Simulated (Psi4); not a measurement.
# TlBr (SMILES [Br][Tl]) at PBE0/def2-TZVPPD (core potential)

Aim: the energy change on altering one bond length of TlBr at PBE0/def2-TZVPPD (core potential), from 2 runs. 

Program for the calculation: Psi4 1.11.

### 1 The molecule

TlBr: 2 atoms, total charge 0, spin state singlet. SMILES: `[Br][Tl]`. Geometry: the measured bond length.

Bond lengths: Br1–Tl2 2.618 Å.

### 2 The energy at PBE0/def2-TZVPPD (core potential)

Input file brtl.inp:

```
memory 1600 mb

molecule {
  Br     0.000000     0.000000     0.000000
  Tl     0.000000     0.000000     2.618191
  symmetry c1
}

set {
  basis def2-TZVPPD
  reference rks
  puream true
  e_convergence 1e-09
  d_convergence 1e-08
  scf_type pk
  dft_radial_points 99
  dft_spherical_points 590
}

E, wfn = energy('pbe0', return_wfn=True)
oeprop(wfn, 'MULLIKEN_CHARGES', 'LOWDIN_CHARGES', 'MAYER_INDICES')
print_variables()
```

The run is started by

```sh
$ psi4 -n 1 brtl.inp brtl.out
```

brtl.out:

```text
[...]
    !!!  WARNING: ECP capability is in beta. Please check occupations closely.  !!!
[...]
  Running in c1 symmetry.
[...]
  Nuclear repulsion =  148.554956396401195
[...]
  Multiplicity = 1
[...]
  Nalpha       = 28
  Nbeta        = 28
[...]
    Number of basis functions: 113
[...]
   @RKS iter   1: -2745.98711440581019   -1.95754e+00   1.42589e-02 ADIIS/DIIS
[...]
   @RKS iter  11: -2746.46023808428845   -2.50111e-11   5.99372e-09 DIIS
[...]
    Orbital Energies [Eh]
    ---------------------
    Doubly Occupied:
       1A   -483.208943     2A    -62.608997     3A    -56.380847
       4A    -56.380052     5A    -56.380052     6A     -8.727406
       7A     -6.532767     8A     -6.530070     9A     -6.530070
      10A     -5.067468    11A     -3.033129    12A     -3.033129
      13A     -3.026388    14A     -2.619337    15A     -2.618477
      16A     -2.618477    17A     -2.616269    18A     -2.616264
      19A     -0.743505    20A     -0.674363    21A     -0.674363
      22A     -0.668664    23A     -0.668664    24A     -0.660119
      25A     -0.420101    26A     -0.277246    27A     -0.277246
      28A     -0.267412
[...]
  @RKS Final Energy: -2746.46023808428845
   => Energetics <=
    Nuclear Repulsion Energy =            148.5549563964011952
    One-Electron Energy =               -4182.3680786922195693
    Two-Electron Energy =                1367.4845877548166300
    DFT Exchange-Correlation Energy =     -80.1317035432872729
    Empirical Dispersion Energy =           0.0000000000000000
    VV10 Nonlocal Energy =                  0.0000000000000000
    Total Energy =                      -2746.4602380842884486
[...]
 Multipole Moments:
 ------------------------------------------------------------------------------------
     Multipole            Electronic (a.u.)      Nuclear  (a.u.)        Total (a.u.)
 ------------------------------------------------------------------------------------
 L = 1.  Multiply by 2.5417464519 to convert [e a0] to [Debye]
 Dipole X            :         -0.0000015            0.0000000           -0.0000015
 Dipole Y            :          0.0000007            0.0000000            0.0000007
 Dipole Z            :         97.8919100          -96.1467642            1.7451458
 Magnitude           :                                                    1.7451458
[...]
  Mulliken Charges: (a.u.)
   Center  Symbol    Alpha    Beta     Spin     Total
       1    BR    17.75406 17.75406  0.00000 -0.50811
       2    TL    10.24594 10.24594  0.00000  0.50811
   Total alpha = 28.00000, Total beta = 28.00000, Total charge = -0.00000
  Lowdin Charges: (a.u.)
   Center  Symbol    Alpha    Beta     Spin     Total
       1    BR    17.67860 17.67860  0.00000 -0.35720
       2    TL    10.32140 10.32140  0.00000  0.35720
  Total alpha = 28.00000, Total beta = 28.00000, Total charge = -0.00000
[...]
```

Wall time 9 s (1 thread of AMD EPYC 9R45 (Zen 5), shared host); peak memory 0.65 GiB.

### 3 The distorted shape: energy and forces at PBE0/def2-TZVPPD (core potential)

Input file calc.py:

```python
import psi4

psi4.set_memory('1600 MB')
psi4.set_num_threads(1)
psi4.set_output_file('brtl.out', False)

mol = psi4.geometry("""
Br     0.000000     0.000000    -1.309109
Tl     0.000000     0.000000     2.618191
symmetry c1
""")

psi4.set_options({
    'basis': 'def2-TZVPPD',
    'puream': True,
    'e_convergence': 1e-09,
    'd_convergence': 1e-08,
    'scf_type': 'pk',
    'dft_radial_points': 99,
    'dft_spherical_points': 590,
})

e, wfn = psi4.gradient("PBE0", return_wfn=True)
psi4.oeprop(wfn, "QUADRUPOLE", "WIBERG_LOWDIN_INDICES", "DIPOLE", title="PBE0")
print('gradient / Eh bohr^-1')
print(e.np.round(6))
print(f'energy = {wfn.energy():.10f} Eh')
```

The run is started by

```sh
$ python calc.py
```

brtl.out:

```text
[...]
    !!!  WARNING: ECP capability is in beta. Please check occupations closely.  !!!
[...]
  Running in c1 symmetry.
[...]
  Nuclear repulsion =   99.036297161523180
[...]
  Multiplicity = 1
[...]
  Nalpha       = 28
  Nbeta        = 28
[...]
    Number of basis functions: 113
[...]
   @RKS iter   1: -2745.89802816856809   -2.02284e+00   1.44486e-02 DIIS/ADIIS
[...]
   @RKS iter  16: -2746.39827418756158   -5.00222e-11   4.54352e-09 DIIS
[...]
    Orbital Energies [Eh]
    ---------------------
    Doubly Occupied:
       1A   -483.143211     2A    -62.542815     3A    -56.315012
       4A    -56.313783     5A    -56.313783     6A     -8.660703
       7A     -6.466776     8A     -6.462990     9A     -6.462990
      10A     -5.136515    11A     -3.101293    12A     -3.101293
      13A     -3.097602    14A     -2.553004    15A     -2.551989
      16A     -2.551989    17A     -2.548929    18A     -2.548926
      19A     -0.741149    20A     -0.741148    21A     -0.737049
      22A     -0.737049    23A     -0.735640    24A     -0.654008
      25A     -0.458830    26A     -0.217074    27A     -0.206890
      28A     -0.206890
[...]
  @RKS Final Energy: -2746.39827418756158
   => Energetics <=
    Nuclear Repulsion Energy =             99.0362971615231800
    One-Electron Energy =               -4084.3442043603140519
    Two-Electron Energy =                1318.9835455406187066
    DFT Exchange-Correlation Energy =     -80.0739125293893608
    Empirical Dispersion Energy =           0.0000000000000000
    VV10 Nonlocal Energy =                  0.0000000000000000
    Total Energy =                      -2746.3982741875615829
[...]
  -Total Gradient:
     Atom            X                  Y                   Z
    ------   -----------------  -----------------  -----------------
       1        0.000000000003     0.000000000016    -0.025013555441
       2       -0.000000000003    -0.000000000016     0.025014592883
[...]
 Multipole Moments:
 ------------------------------------------------------------------------------------
     Multipole            Electronic (a.u.)      Nuclear  (a.u.)        Total (a.u.)
 ------------------------------------------------------------------------------------
 L = 1.  Multiply by 2.5417464519 to convert [e a0] to [Debye]
 Dipole X            :         -0.0000000            0.0000000           -0.0000000
 Dipole Y            :         -0.0000000            0.0000000           -0.0000000
 Dipole Z            :        149.1247947         -144.2206420            4.9041527
 Magnitude           :                                                    4.9041527
 L = 2.  Multiply by 1.3450342976 to convert [e a0^2] to [Debye ang]
 Quadrupole XX       :        -32.3385395            0.0000000          -32.3385395
 Quadrupole XY       :          0.0000000            0.0000000            0.0000000
[...]
```

Standard output:

```text
gradient / Eh bohr^-1
[[ 0.        0.       -0.025014]
 [-0.       -0.        0.025015]]
energy = -2746.3982741876 Eh
```

Wall time 22 s (1 thread of AMD EPYC 9R45 (Zen 5), shared host); peak memory 0.64 GiB.

### 4 What came out

At PBE0/def2-TZVPPD (core potential):

| quantity | value |
| --- | --- |
| first shape: total energy | -2746.46024 Eh |
| first shape: dipole moment | 4.44 D |
| first shape: HOMO energy | -7.28 eV |
| first shape: LUMO energy | -1.83 eV |
| first shape: HOMO–LUMO gap | 5.44 eV |
| distorted shape: total energy | -2746.39827 Eh |
| distorted shape: dipole moment | 12.47 D |
| distorted shape: HOMO energy | -5.63 eV |
| distorted shape: LUMO energy | -3.20 eV |
| distorted shape: HOMO–LUMO gap | 2.43 eV |
| distorted shape: largest force on an atom | 1.286 eV/Å |
| energy change with the Br1–Tl2 bond stretched from 2.618 to 3.927 Å | 1.686 eV |

In words: One bond (distorted shape) is far stretched, which a spin-restricted single reference describes badly; a broken-symmetry solution may lie lower. With the Br1–Tl2 bond stretched from 2.618 to 3.927 Å the energy rises by 1.69 eV (163 kJ/mol). The first shape isn't relaxed at this level, so the change isn't measured from a minimum. A restricted reference can't describe the breaking bond well at this length.
